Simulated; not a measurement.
# F₂H₂OSSi, SMILES O[Si](F)(F)S: a single point from an input written key by key

Program: an electronic-structure code through its Python package.

Interactive session:
```pycon
>>> import dft
>>> DECK = """
... crystal:
...   periodic: [false, false, false]
...   atoms:
...     - { symbol: O, position_ang: [-1.1657, 0.2757, 0.6536] }
...     - { symbol: Si, position_ang: [0.1732, -0.3729, 0.082] }
...     - { symbol: F, position_ang: [0.7626, -1.2535, 1.2448] }
...     - { symbol: F, position_ang: [-0.1246, -1.2876, -1.1647] }
...     - { symbol: S, position_ang: [1.5166, 1.1541, -0.5299] }
...     - { symbol: H, position_ang: [-1.8088, -0.2966, 1.0677] }
...     - { symbol: H, position_ang: [0.7079, 1.7128, -1.3991] }
... basis:
...   gaussian: { orbitals: cc-pVDZ }
... hamiltonian:
...   xc: b3lyp
... """
>>> session = dft.Session.from_yaml(DECK)
>>> summary = session.plan(threads=1).execute().report

>>> print("reference energy %16.6f eV" % summary["reference_energy_ev"])
reference energy    -26232.266781 eV
>>> print("total energy     %16.6f eV" % summary["free_energy_ev"])
total energy        -26232.266781 eV
>>> print("occupied orbitals outside the frozen core (up, down):", summary["n_occupied"], " frozen:", summary["n_frozen"], " virtual:", summary["n_virtual"])
occupied orbitals outside the frozen core (up, down): [29, 29]  frozen: 0  virtual: [59, 59]
>>> symbols = ["O", "Si", "F", "F", "S", "H", "H"]
>>> state = summary["mean_field"]["state"]
>>> print(f"mean field: {state['energy']['hartree']:.7f} Ha, <S^2> = {abs(state['spin_squared']):.4f}, stability: {state.get('stability', {}).get('kind')}")
mean field: -964.0180233 Ha, <S^2> = 0.0000, stability: minimum
```

Reading the output:
- Total energies depend on the basis set; only differences at equal settings carry meaning.
- The geometry is a force-field or estimated start, not a minimum of this method, and the basis set is short of its limit.
- b3lyp holds the VWN-RPA fit, as in Gaussian; the form of ORCA and Turbomole is b3lyp5.
- Finished in 2.7 s on 1 thread of Intel(R) Xeon(R) Platinum 8488C (Sapphire Rapids) (shared host), peak memory 0.22 GiB.

(Lines on the test bed's own set-up are left out of the output.)
